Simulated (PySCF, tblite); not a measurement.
# C₂H₅Cl₃Si: Lewis adducts, NMR shifts, part 2 of 3

tblite 0.8.0 and PySCF 2.14.0. Atoms count from 0.

### 8 Optimising the geometry at PBE0-D3(BJ)/ma-def2-SVP

This step treats C₂H₆Cl₃Si−, `CC[SiH-](Cl)(Cl)Cl`.

Job settings and geometry (Å):

```
{"job": {"xc": "PBE0", "basis": "ma-def2-SVP", "d3": "d3bj", "grid": 1, "kind": "geom"}, "charge": -1, "multiplicity": 1}
C     -1.154850     0.173268     0.713979
C     -0.324626    -0.292442    -0.474544
Si     1.500156     0.249891    -0.276708
Cl     1.069363     2.248402    -1.295593
Cl     1.932079    -1.548471     1.064099
Cl     2.696357    -0.426328    -1.801561
H     -2.196166    -0.136874     0.612332
H     -0.757018    -0.248499     1.634712
H     -1.123202     1.258398     0.790121
H     -0.748303     0.126598    -1.388870
H     -0.388986    -1.379840    -0.546116
H      2.177525     1.037868     0.743245
```

What it wrote:

```text
step   0  E = -1748.91164328  max force = 0.021308
step   1  E = -1748.91516864  max force = 0.004497
step   2  E = -1748.91560368  max force = 0.001608
step   3  E = -1748.91560833  max force = 0.001037
step   4  E = -1748.91561771  max force = 0.000353
optimisation converged
```

Run time: 41 s. Hardware: 1 thread of Arm Neoverse V2, shared host; peak memory 0.6 GiB.

Relaxation path:

```tsv
step	energy from step 0 (eV)	largest force component (eV/Å)
0	0.0000	1.0957
1	-0.0959	0.2312
2	-0.1078	0.0827
3	-0.1079	0.0533
4	-0.1081	0.0182
```

Distances of close pairs at the start and the end, largest changes first:

```tsv
bond	before (Å)	after (Å)	change (Å)
Si2–Cl5	2.053	2.116	+0.064
Si2–Cl4	2.284	2.340	+0.056
Si2–Cl3	2.284	2.338	+0.053
Si2–H11	1.456	1.481	+0.025
C1–Si2	1.914	1.890	-0.023
C0–H7	1.088	1.102	+0.014
C0–H8	1.088	1.102	+0.014
C0–H6	1.091	1.104	+0.012
```

The end geometry stands in the next job.

```tsv
at the end point	value
rotational constants (GHz, main isotopes)	1.532, 1.171, 0.758
```

### 9 Single point (C₂H₆Cl₃Si−): wB97X-D3(BJ)/ma-def2-SVP

Geometry: PBE0-D3(BJ)/ma-def2-SVP.

Job settings and geometry (Å):

```
{"job": {"kind": "sp", "xc": "wB97X", "basis": "ma-def2-SVP", "d3": "d3bj", "grid": 2}, "charge": -1, "multiplicity": 1}
C     -1.140093     0.259538     0.748314
C     -0.346092    -0.267593    -0.443132
Si     1.487259     0.176532    -0.318879
Cl     1.128087     2.214889    -1.405347
Cl     1.892722    -1.695396     1.025475
Cl     2.695692    -0.565337    -1.889868
H     -2.207084    -0.013043     0.674706
H     -0.756428    -0.156850     1.693580
H     -1.083339     1.358393     0.809449
H     -0.728430     0.159202    -1.382866
H     -0.413021    -1.365084    -0.495731
H      2.170163     0.962803     0.733484
```

What it wrote:

```text
coarse grid: 12392 points
cycle   1  E = -1749.4198534108  dE =  9.632e-02  |g| = 4.816e-01  |ddm| = 3.361e+00
cycle   2  E = -1749.4696165369  dE = -4.976e-02  |g| = 3.264e-01  |ddm| = 1.428e+00
cycle   3  E = -1749.4966654322  dE = -2.705e-02  |g| = 3.047e-02  |ddm| = 5.569e-01
cycle   4  E = -1749.4970121068  dE = -3.467e-04  |g| = 1.502e-02  |ddm| = 1.011e-01
cycle   5  E = -1749.4970883254  dE = -7.622e-05  |g| = 2.742e-03  |ddm| = 3.444e-02
cycle   6  E = -1749.4970927974  dE = -4.472e-06  |g| = 1.196e-03  |ddm| = 1.253e-02
final grid: 101816 points
cycle   7  E = -1749.6806469407  dE = -1.703e-05  |g| = 3.360e-03  |ddm| = 2.524e-02
cycle   8  E = -1749.6806487821  dE = -1.841e-06  |g| = 2.040e-03  |ddm| = 6.931e-03
cycle   9  E = -1749.6806497519  dE = -9.698e-07  |g| = 1.738e-04  |ddm| = 2.812e-03
cycle  10  E = -1749.6806497608  dE = -8.907e-09  |g| = 7.316e-05  |ddm| = 4.120e-04
converged SCF energy = -1749.6806497608
```

It took 5.9 s on 1 thread of Arm Neoverse V2, shared host; peak memory 0.8 GiB.

### 10 Single point (C₂H₆Cl₃Si−): wB97X-D3(BJ)/ma-def2-SVP in dichloromethane

Geometry: PBE0-D3(BJ)/ma-def2-SVP.

The job, as its differences from that of step 9:

```diff
@@ -1,2 +1,2 @@
-{"job": {"kind": "sp", "xc": "wB97X", "basis": "ma-def2-SVP", "d3": "d3bj", "grid": 2}, "charge": -1, "multiplicity": 1}
+{"job": {"kind": "sp", "xc": "wB97X", "basis": "ma-def2-SVP", "d3": "d3bj", "grid": 2, "solvent": "dichloromethane"}, "charge": -1, "multiplicity": 1}
 C     -1.140093     0.259538     0.748314
```

What it wrote:

```text
final grid: 101816 points
cycle   1  E = -1749.7516563550  dE = -1.133e-03  |g| = 1.406e-02  |ddm| = 3.190e-01
cycle   2  E = -1749.7517717507  dE = -1.154e-04  |g| = 5.296e-03  |ddm| = 8.026e-02
cycle   3  E = -1749.7517879888  dE = -1.624e-05  |g| = 2.197e-03  |ddm| = 2.346e-02
cycle   4  E = -1749.7517918242  dE = -3.835e-06  |g| = 4.433e-04  |ddm| = 1.444e-02
cycle   5  E = -1749.7517919445  dE = -1.202e-07  |g| = 1.207e-04  |ddm| = 1.829e-03
cycle   6  E = -1749.7517919540  dE = -9.539e-09  |g| = 3.863e-05  |ddm| = 7.743e-04
converged SCF energy = -1749.7517919540
```

Wall time 5.6 s (1 thread of Arm Neoverse V2, shared host); peak memory 0.88 GiB.

### 11 Single point (C2H5Cl3Si): wB97X-D3(BJ)/ma-def2-SVP in dichloromethane

Geometry: PBE0-D3(BJ)/ma-def2-SVP.

Job settings and geometry (Å):

```
{"job": {"kind": "sp", "xc": "wB97X", "basis": "ma-def2-SVP", "d3": "d3bj", "grid": 2, "solvent": "dichloromethane"}, "charge": 0, "multiplicity": 1}
C     -1.340376     0.095329     0.619576
C     -0.399383    -0.353847    -0.494877
Si     1.368998     0.166654    -0.279462
Cl     1.524606     2.219204    -0.170230
Cl     2.166941    -0.615492     1.452406
Cl     2.523875    -0.479087    -1.858859
H     -2.362803    -0.265814     0.433319
H     -1.023802    -0.294412     1.598674
H     -1.383462     1.192149     0.694805
H     -0.720780     0.038610    -1.475142
H     -0.386244    -1.453200    -0.591901
```

What it wrote:

```text
final grid: 96440 points
cycle   1  E = -1749.0245854002  dE = -3.586e-04  |g| = 1.049e-02  |ddm| = 1.299e-01
cycle   2  E = -1749.0246265020  dE = -4.110e-05  |g| = 5.992e-03  |ddm| = 3.548e-02
cycle   3  E = -1749.0246384806  dE = -1.198e-05  |g| = 1.678e-03  |ddm| = 1.321e-02
cycle   4  E = -1749.0246404227  dE = -1.942e-06  |g| = 3.535e-04  |ddm| = 7.907e-03
cycle   5  E = -1749.0246405006  dE = -7.784e-08  |g| = 9.355e-05  |ddm| = 1.482e-03
cycle   6  E = -1749.0246405043  dE = -3.752e-09  |g| = 3.149e-05  |ddm| = 3.047e-04
converged SCF energy = -1749.0246405043
```

Wall time 5.1 s (1 thread of Arm Neoverse V2, shared host); peak memory 0.81 GiB.

### 12 Geometry optimisation with GFN2-xTB

This step treats C2H5Cl3FSi−, `CC[Si-](F)(Cl)(Cl)Cl`.

Job settings and geometry (Å):

```
{"job": {"kind": "relax", "xc": "GFN2-xTB", "basis": "xTB"}, "charge": -1, "multiplicity": 1}
C     -1.324100     0.089200     0.614300
C     -0.410100    -0.345200    -0.517900
Si     1.386400     0.159000    -0.276300
Cl     1.522100     2.233800    -0.190800
Cl     2.163700    -0.619300     1.463700
Cl     2.512900    -0.480800    -1.867600
H     -2.362400    -0.260000     0.422300
H     -1.012400    -0.285400     1.603700
H     -1.374500     1.185300     0.693600
H     -0.730100     0.035900    -1.469800
H     -0.393200    -1.457200    -0.598800
F      1.200800     1.057000    -1.790000
```

What it wrote:

```text
step      E/eV     max force
  0    -740.07241    7.679
  1    -742.12787    4.257
  2    -743.50145    2.212
  3    -743.85505    1.345
  4    -744.00842    0.807
  5    -744.06396    0.765
  6    -744.14179    0.608
  7    -744.21344    0.677
  8    -744.24441    0.344
  9    -744.25465    0.214
 10    -744.26151    0.202
 11    -744.26947    0.270
 12    -744.27773    0.315
 13    -744.28492    0.281
 14    -744.29105    0.208
 15    -744.29632    0.175
 16    -744.30051    0.154
 17    -744.30344    0.146
 18    -744.30616    0.151
 19    -744.30938    0.170
 20    -744.31249    0.153
 21    -744.31489    0.148
 22    -744.31656    0.110
 23    -744.31778    0.103
 24    -744.31874    0.088
 25    -744.31969    0.086
 26    -744.32068    0.077
 27    -744.32166    0.094
 28    -744.32254    0.112
 29    -744.32334    0.105
 30    -744.32415    0.076
 31    -744.32499    0.067
 32    -744.32571    0.051
 33    -744.32624    0.064
 34    -744.32673    0.058
 35    -744.32736    0.056
 36    -744.32812    0.052
 37    -744.32870    0.043
 38    -744.32901    0.042
 39    -744.32927    0.046
 40    -744.32960    0.052
 41    -744.33002    0.056
 42    -744.33040    0.047
 43    -744.33064    0.040
 44    -744.33079    0.040
 45    -744.33093    0.029
 46    -744.33107    0.029
 47    -744.33118    0.028
 48    -744.33127    0.022
 49    -744.33134    0.021
 50    -744.33140    0.019
 51    -744.33145    0.017
 52    -744.33149    0.017
 53    -744.33153    0.015
 54    -744.33157    0.016
 55    -744.33160    0.018
 56    -744.33165    0.027
 57    -744.33172    0.031
 58    -744.33182    0.033
 59    -744.33193    0.039
 60    -744.33207    0.037
 61    -744.33229    0.046
 62    -744.33259    0.061
 63    -744.33292    0.053
 64    -744.33315    0.036
 65    -744.33326    0.026
 66    -744.33332    0.022
 67    -744.33338    0.022
 68    -744.33343    0.014
 69    -744.33345    0.012
 70    -744.33347    0.012
 71    -744.33348    0.013
 72    -744.33352    0.019
 73    -744.33357    0.025
 74    -744.33364    0.025
 75    -744.33371    0.020
 76    -744.33376    0.022
 77    -744.33382    0.022
 78    -744.33391    0.029
 79    -744.33402    0.032
 80    -744.33413    0.020
 81    -744.33418    0.013
 82    -744.33421    0.011
 83    -744.33422    0.014
 84    -744.33424    0.012
 85    -744.33424    0.005
```

Along the way: (not every step is listed)

```tsv
step	energy from step 0 (eV)	largest force (eV/Å)
0	0.0000	7.6789
1	-2.0555	4.2571
2	-3.4290	2.2119
3	-3.7826	1.3451
4	-3.9360	0.8073
5	-3.9915	0.7655
6	-4.0694	0.6081
7	-4.1410	0.6766
8	-4.1720	0.3440
15	-4.2239	0.1750
22	-4.2441	0.1104
29	-4.2509	0.1053
36	-4.2557	0.0516
43	-4.2582	0.0405
50	-4.2590	0.0188
57	-4.2593	0.0309
64	-4.2607	0.0362
71	-4.2611	0.0127
78	-4.2615	0.0291
80	-4.2617	0.0204
81	-4.2618	0.0128
82	-4.2618	0.0114
83	-4.2618	0.0141
84	-4.2618	0.0124
85	-4.2618	0.0054
```

Distances of close pairs at the start and the end, largest changes first:

```tsv
bond	before (Å)	after (Å)	change (Å)
Si2–Cl4	2.059	2.322	+0.263
Si2–F11	1.770	1.698	-0.072
C1–Si2	1.881	1.915	+0.033
Si2–Cl5	2.052	2.083	+0.031
C1–H10	1.115	1.090	-0.025
C0–H6	1.112	1.091	-0.021
C1–H9	1.074	1.091	+0.016
C0–H7	1.103	1.087	-0.016
```

The end geometry stands in the next job.

### 13 Infrared spectrum with GFN2-xTB

Job settings and geometry (Å):

```
{"job": {"kind": "ir", "xc": "GFN2-xTB", "basis": "xTB"}, "charge": -1, "multiplicity": 1}
C     -1.288230     0.148248     0.585137
C     -0.435598    -0.406317    -0.548102
Si     1.306626     0.384216    -0.625879
Cl     1.711853     2.163045     0.374973
Cl     1.903231    -0.774422     1.295895
Cl     2.810156    -0.621605    -1.658179
H     -2.271382    -0.325313     0.602525
H     -0.798855    -0.033668     1.538839
H     -1.421975     1.222464     0.470725
H     -0.941077    -0.231523    -1.498468
H     -0.344147    -1.485005    -0.423088
F      0.948612     1.272359    -2.028010
```

What it wrote:

```text
mode    cm-1     km/mol
  1      52.1      0.27
  2      63.3      0.51
  3      68.6      0.09
  4     168.7     14.01
  5     183.2     20.61
  6     194.5     10.59
  7     215.4      3.76
  8     239.5      6.07
  9     279.2     25.63
 10     299.6     11.93
 11     310.1     15.53
 12     370.2     39.79
 13     466.3    153.45
 14     571.1    219.03
 15     700.5     97.99
 16     775.5     52.87
 17    1014.9     16.45
 18    1034.3     13.09
 19    1084.6     18.39
 20    1255.2      7.15
 21    1309.5      8.84
 22    1411.7      2.47
 23    1493.3      2.23
 24    1513.5      1.03
 25    1514.8      2.32
 26    2972.3     91.83
 27    2977.2     70.16
 28    2996.4     26.48
 29    3019.5     49.18
 30    3038.6     30.40
ZPE 188.973  H(298)-E 218.894  G(298)-E 93.910 kJ/mol  S 419.20 J/(mol K)
```

Which atoms move in the most intense modes:

```tsv
cm⁻¹	km/mol	atoms
370	39.8	Cl3 31 %, Si2 30 %, C1 16 %
466	153.4	Si2 74 %, Cl5 12 %
571	219.0	F11 61 %, Si2 37 %
700	98.0	C1 40 %, Si2 39 %
776	52.9	H9 28 %, H10 28 %, C1 15 %, H7 13 %
2972	91.8	H6 80 %, H9 12 %
2977	70.2	H9 62 %, H10 19 %
3020	49.2	H8 88 %
```

### 14 Relaxing the molecule at PBE0-D3(BJ)/ma-def2-SVP

This step treats C2H5Cl3FSi−, `CC[Si-](F)(Cl)(Cl)Cl`.

The job, as its differences from that of step 13:

```diff
@@ -1,2 +1,2 @@
-{"job": {"kind": "ir", "xc": "GFN2-xTB", "basis": "xTB"}, "charge": -1, "multiplicity": 1}
+{"job": {"xc": "PBE0", "basis": "ma-def2-SVP", "d3": "d3bj", "grid": 1, "kind": "geom"}, "charge": -1, "multiplicity": 1}
 C     -1.288230     0.148248     0.585137
```

What it wrote:

```text
step   0  E = -1848.05361249  max force = 0.019868
step   1  E = -1848.05621385  max force = 0.006269
step   2  E = -1848.05670137  max force = 0.001909
step   3  E = -1848.05676616  max force = 0.000873
step   4  E = -1848.05679216  max force = 0.000448
step   5  E = -1848.05680419  max force = 0.000182
optimisation converged
```

Wall time 64 s (1 thread of Arm Neoverse V2, shared host); peak memory 0.76 GiB.

Relaxation path:

```tsv
step	energy from step 0 (eV)	largest force component (eV/Å)
0	0.0000	1.0217
1	-0.0708	0.3224
2	-0.0841	0.0982
3	-0.0858	0.0449
4	-0.0865	0.0230
5	-0.0869	0.0094
```

Close pairs (by a distance rule), those that changed most:

```tsv
bond	before (Å)	after (Å)	change (Å)
Si2–Cl3	2.081	2.143	+0.062
Si2–Cl5	2.083	2.137	+0.055
C1–Si2	1.915	1.893	-0.022
C0–H7	1.087	1.101	+0.014
C0–H8	1.089	1.102	+0.013
C0–H6	1.091	1.104	+0.013
C1–H10	1.090	1.102	+0.012
C1–H9	1.091	1.102	+0.012
```

The final coordinates are the input of the step that follows.

```tsv
at the end point	value
point group (found at 0.08 Å tolerance)	C1
rotational constants (GHz, main isotopes)	1.191, 1.018, 0.941
```

### 15 Single point (C₂H₅Cl₃FSi−): wB97X-D3(BJ)/ma-def2-SVP

Geometry: PBE0-D3(BJ)/ma-def2-SVP.

Job settings and geometry (Å):

```
{"job": {"kind": "sp", "xc": "wB97X", "basis": "ma-def2-SVP", "d3": "d3bj", "grid": 2}, "charge": -1, "multiplicity": 1}
C     -1.370201     0.098951     0.439057
C     -0.381532    -0.394304    -0.611986
Si     1.328248     0.410387    -0.499989
Cl     1.639902     2.185458     0.659068
Cl     1.771003    -0.823606     1.405556
Cl     2.982910    -0.548337    -1.454772
H     -2.344378    -0.412913     0.350594
H     -0.980945    -0.085348     1.452113
H     -1.552942     1.181398     0.346174
H     -0.760045    -0.197472    -1.628152
H     -0.227923    -1.480199    -0.506714
F      1.101731     1.385840    -1.879231
```

What it wrote:

```text
coarse grid: 12856 points
cycle   1  E = -1848.6021913529  dE =  3.306e-01  |g| = 6.889e-01  |ddm| = 3.490e+00
cycle   2  E = -1848.6322482084  dE = -3.006e-02  |g| = 7.029e-01  |ddm| = 1.527e+00
cycle   3  E = -1848.7155856057  dE = -8.334e-02  |g| = 7.872e-02  |ddm| = 6.236e-01
cycle   4  E = -1848.7169138405  dE = -1.328e-03  |g| = 2.491e-02  |ddm| = 1.258e-01
cycle   5  E = -1848.7170977402  dE = -1.839e-04  |g| = 5.891e-03  |ddm| = 6.054e-02
cycle   6  E = -1848.7171109422  dE = -1.320e-05  |g| = 1.720e-03  |ddm| = 1.633e-02
cycle   7  E = -1848.7171126919  dE = -1.750e-06  |g| = 4.471e-04  |ddm| = 7.758e-03
final grid: 108048 points
cycle   8  E = -1848.9157953388  dE = -1.987e-05  |g| = 4.930e-03  |ddm| = 2.537e-02
cycle   9  E = -1848.9157966126  dE = -1.274e-06  |g| = 4.489e-03  |ddm| = 7.719e-03
cycle  10  E = -1848.9157997310  dE = -3.118e-06  |g| = 5.801e-04  |ddm| = 3.104e-03
cycle  11  E = -1848.9157997927  dE = -6.161e-08  |g| = 8.062e-05  |ddm| = 6.532e-04
cycle  12  E = -1848.9157997951  dE = -2.494e-09  |g| = 3.131e-05  |ddm| = 2.703e-04
converged SCF energy = -1848.9157997951
```

Wall time 8.4 s (1 thread of Arm Neoverse V2, shared host); peak memory 0.87 GiB.

### 16 Single point (C2H5Cl3FSi−): wB97X-D3(BJ)/ma-def2-SVP in dichloromethane

Geometry: PBE0-D3(BJ)/ma-def2-SVP.

The job, as its differences from that of step 15:

```diff
@@ -1,2 +1,2 @@
-{"job": {"kind": "sp", "xc": "wB97X", "basis": "ma-def2-SVP", "d3": "d3bj", "grid": 2}, "charge": -1, "multiplicity": 1}
+{"job": {"kind": "sp", "xc": "wB97X", "basis": "ma-def2-SVP", "d3": "d3bj", "grid": 2, "solvent": "dichloromethane"}, "charge": -1, "multiplicity": 1}
 C     -1.370201     0.098951     0.439057
```

What it wrote:

```text
final grid: 108048 points
cycle   1  E = -1848.9873605573  dE = -1.272e-03  |g| = 1.669e-02  |ddm| = 3.477e-01
cycle   2  E = -1848.9874904085  dE = -1.299e-04  |g| = 8.849e-03  |ddm| = 8.893e-02
cycle   3  E = -1848.9875147515  dE = -2.434e-05  |g| = 3.748e-03  |ddm| = 2.156e-02
cycle   4  E = -1848.9875210161  dE = -6.265e-06  |g| = 1.603e-03  |ddm| = 1.571e-02
cycle   5  E = -1848.9875218753  dE = -8.592e-07  |g| = 3.432e-04  |ddm| = 4.961e-03
cycle   6  E = -1848.9875219312  dE = -5.589e-08  |g| = 9.553e-05  |ddm| = 1.093e-03
cycle   7  E = -1848.9875219376  dE = -6.392e-09  |g| = 2.767e-05  |ddm| = 5.927e-04
converged SCF energy = -1848.9875219376
```

Run time: 7.7 s. Hardware: 1 thread of Arm Neoverse V2, shared host; peak memory 1 GiB.

[end of part 2 of 3]
